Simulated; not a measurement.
# C2H3NSe: vertical spin-state energies, by script

The task is vertical spin-state energies, for C2H3NSe.

Program: the Python package of the program. Level of theory: PBE0/def2-TZVP. These are calculated values, not measurements.

### 1 Starting point

Bond lengths: N1–C2 1.177 Å, C2–C3 1.465 Å, C3–Se4 1.868 Å, C3–H5 1.144 Å, C3–H6 1.132 Å, Se4–H7 1.500 Å. Angles: N1–C2–C3 177.8°, C2–C3–Se4 112.7°, C2–C3–H5 108.3°, C2–C3–H6 109.4°, Se4–C3–H5 108.0°, Se4–C3–H6 110.6°, H5–C3–H6 107.7°, C3–Se4–H7 93.8°.

No structure file is read: the coordinates are typed or built in the script.

### 2 Script

The input, run_spin.py:

```python
import dft
from ase import Atoms

atoms = Atoms(["N", "C", "C", "Se", "H", "H", "H"], positions=[
    [-0.5921, -1.6662, 1.883],
    [-0.2423, -0.8679, 1.0919],
    [0.2374, 0.0927, 0.0951],
    [-0.9296, 0.2718, -1.3531],
    [1.2437, -0.2762, -0.3055],
    [0.4121, 1.0949, 0.5923],
    [-0.0679, 1.2828, -2.0495],
])
geometry = dft.Crystal.molecule_from_ase(atoms)

job = geometry.calculation().basis(gaussian="def2-TZVP").functional("pbe0")
found = {}
for unpaired in [0, 2, 4]:
    data = job.spin("collinear", total=unpaired).run(threads=1, backend="cpu").report
    s = unpaired / 2
    found[unpaired] = data["free_energy_ev"]
    print(f"2S+1 = {unpaired + 1}: E = {found[unpaired]:.5f} eV, <S^2> = {abs(data['mean_field']['state']['spin_squared']):.3f} (pure state {s * (s + 1):.2f})")
lowest = min(found, key=found.get)
for unpaired, e in found.items():
    print(f"multiplicity {unpaired + 1}: {96.485332 * (e - found[lowest]):.1f} kJ/mol above the lowest")
```

### 3 What the engine is handed

The package turns the script's settings into the engine's input (first run):

```yaml
crystal:
  periodic: [false, false, false]
  atoms:
    - { symbol: "N", position_ang: [-0.5921, -1.6662, 1.883] }
    - { symbol: C, position_ang: [-0.2423, -0.8679, 1.0919] }
    - { symbol: C, position_ang: [0.2374, 0.0927, 0.0951] }
    - { symbol: Se, position_ang: [-0.9296, 0.2718, -1.3531] }
    - { symbol: H, position_ang: [1.2437, -0.2762, -0.3055] }
    - { symbol: H, position_ang: [0.4121, 1.0949, 0.5923] }
    - { symbol: H, position_ang: [-0.0679, 1.2828, -2.0495] }
basis:
  gaussian:
    orbitals: def2-TZVP
hamiltonian:
  xc: pbe0
magnetization:
  spin_polarized: true
  initial_magnetization: 0.0
```

### 4 Launch

On the command line:

```sh
> python run_spin.py
```

Standard output:

```text
2S+1 = 1: E = -68950.71228 eV, <S^2> = 0.000 (pure state 0.00)
2S+1 = 3: E = -68946.32342 eV, <S^2> = 2.006 (pure state 2.00)
2S+1 = 5: E = -68940.58127 eV, <S^2> = 6.012 (pure state 6.00)
multiplicity 1: 0.0 kJ/mol above the lowest
multiplicity 3: 423.5 kJ/mol above the lowest
multiplicity 5: 977.5 kJ/mol above the lowest
```

Run time: 65 s. Hardware: 1 thread of Arm Neoverse V1, shared host; peak memory 0.71 GiB.

### 5 What changed from run to run

The engine's inputs for the other runs:

Run 2, against run 1:

```diff
@@ -18 +18 @@
-  initial_magnetization: 0.0
+  initial_magnetization: 2.0
```

Run 3, against run 1:

```diff
@@ -18 +18 @@
-  initial_magnetization: 0.0
+  initial_magnetization: 4.0
```

### 6 The runs side by side

The 3 runs, in the order started:

```csv
run,2S+1,energy from run 1 (eV),<S²>,SCF cycles,CPU time (s)
1,1,0.0000,0.00,18,9.3
2,3,4.3889,2.01,31,17
3,5,10.1310,6.01,62,38
```

### 7 What came out

| quantity | value |
| --- | --- |
| runs compared | 3 |
| lowest | run 1 (2S+1 = 1) |
| next above it by | 4.389 eV |

In order: multiplicity 1 (+0.00 eV), multiplicity 3 (+4.39 eV) and multiplicity 5 (+10.13 eV), all at the one geometry. The geometry is a force-field or estimated start, not a minimum of this method, and the basis set is short of its limit. All parts are taken at fixed geometry, without zero-point energy.
